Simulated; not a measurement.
# TaCo3: one candidate structure

Where does TaCo3 go from the start given, structure listed in a database for this formula (R-3m, No. 166)?

Computed with an electronic-structure code (DFT PBE, scalar-relativistic, plane waves, PAW, unless a step's input says otherwise).

## Step 1: Starting point

Symmetry: R-3m, No. 166, trigonal system. The conventional cell has a = 5.110 Å, b = 5.110 Å, c = 18.584 Å, α = 90.00°, β = 90.00°, γ = 120.00°. Around Ta (site symmetry -3m) lie 12 Co at 2.55 to 2.57 Å. Around Ta (site symmetry 3m) lie 12 Co at 2.55 to 2.59 Å. Around Co (site symmetry 2/m) lie 8 Co at 2.50 to 2.55 Å and 4 Ta at 2.55 to 2.59 Å. Co (site symmetry m) is surrounded by 8 Co at 2.41 to 2.70 Å and 4 Ta at 2.55 to 2.57 Å.

Coordinates:

```
Ta Co
1.0
     2.55482    1.47502    6.19463
    -2.55482    1.47502    6.19463
     0.00000   -2.95005    6.19463
Ta Co
3 9
Direct
  0.00000 0.00000 0.00000
  0.21859 0.21859 0.21859
  0.78141 0.78141 0.78141
  0.50000 0.50000 0.00000
  0.00000 0.50000 0.50000
  0.50000 0.00000 0.50000
  0.71381 0.24226 0.71381
  0.71381 0.71381 0.24226
  0.24226 0.71381 0.71381
  0.75774 0.28619 0.28619
  0.28619 0.75774 0.28619
  0.28619 0.28619 0.75774
```

(A quick probe on a coarse mesh, which set the mesh and smearing, is not shown.)

## Step 3: Rough relaxation on the coarse mesh

input.yaml

```yaml
crystal:
  lattice:
    - [2.5548178713, 1.4750247857, 6.1946344428]
    - [-2.5548178713, 1.4750247857, 6.1946344428]
    - [0.0, -2.9500495714, 6.1946344428]
  atoms:
    - { symbol: Ta, position: [0.0, 0.0, 0.0] }
    - { symbol: Ta, position: [0.21858913, 0.21858913, 0.21858913] }
    - { symbol: Ta, position: [0.78141087, 0.78141087, 0.78141087] }
    - { symbol: Co, position: [0.5, 0.5, 0.0] }
    - { symbol: Co, position: [0.0, 0.5, 0.5] }
    - { symbol: Co, position: [0.5, 0.0, 0.5] }
    - { symbol: Co, position: [0.71380812, 0.24226169, 0.71380812] }
    - { symbol: Co, position: [0.71380812, 0.71380812, 0.24226169] }
    - { symbol: Co, position: [0.24226169, 0.71380812, 0.71380812] }
    - { symbol: Co, position: [0.75773831, 0.28619188, 0.28619188] }
    - { symbol: Co, position: [0.28619188, 0.75773831, 0.28619188] }
    - { symbol: Co, position: [0.28619188, 0.28619188, 0.75773831] }
basis:
  ecutwfc: 420
kpoints:
  mp_grid: { grid: [6, 6, 6] }
hamiltonian:
  xc: pbe
scf:
  occupations: { method: gaussian, width: 0.1 }
  lower_state_search: "off"
output:
  forces: true
  stress: true
  eigenvalues: true
relax:
  adjacent_minimum: "off"
  f_tol: 0.04
  max_steps: 70
  cell: { stress_tol: 0.4 }
```

Run with:

```sh
dft run input.yaml --threads 4 --pin off --max-ram 8192MiB --backend cpu --events-out ev --progress --plain --runs-dir out
```

Further runs follow: the relaxation.

Before running it: what results should come out?

**Answer**, as computed:

Formation energies count from the elements, computed with the same settings in runs not shown here.

| quantity | value |
| --- | --- |
| cell (conventional) | a = 5.158 Å, b = 5.158 Å, c = 18.747 Å, α = 90.00°, β = 90.00°, γ = 120.00° |
| space group | R-3m (No. 166) |
| volume | 12.00 Å³/atom |
| gap on the mesh | none (metal) |
| formation energy from the elements | -0.241 eV/atom |

In words: The space group stayed R-3m, and from the first guess the volume went from 11.67 to 12.00 Å³/atom. With -0.24 eV/atom it lies under the elements, which doesn't yet make it stable against other compounds of them. The runs treat Ta without spin-orbit coupling. A spin-polarised run here lost its starting moments, which speaks against magnetism, though one start doesn't rule it out.

Wall time of the runs with 12 atoms in the input: PBE single point, 43 s; PBE cell relaxation (2 runs), 37 s to 2.3 min each. They ran on 4 threads of AMD EPYC 7B13 (Zen 3). Each time covers all that its run computed. The hosts were shared, and the program was a development build.
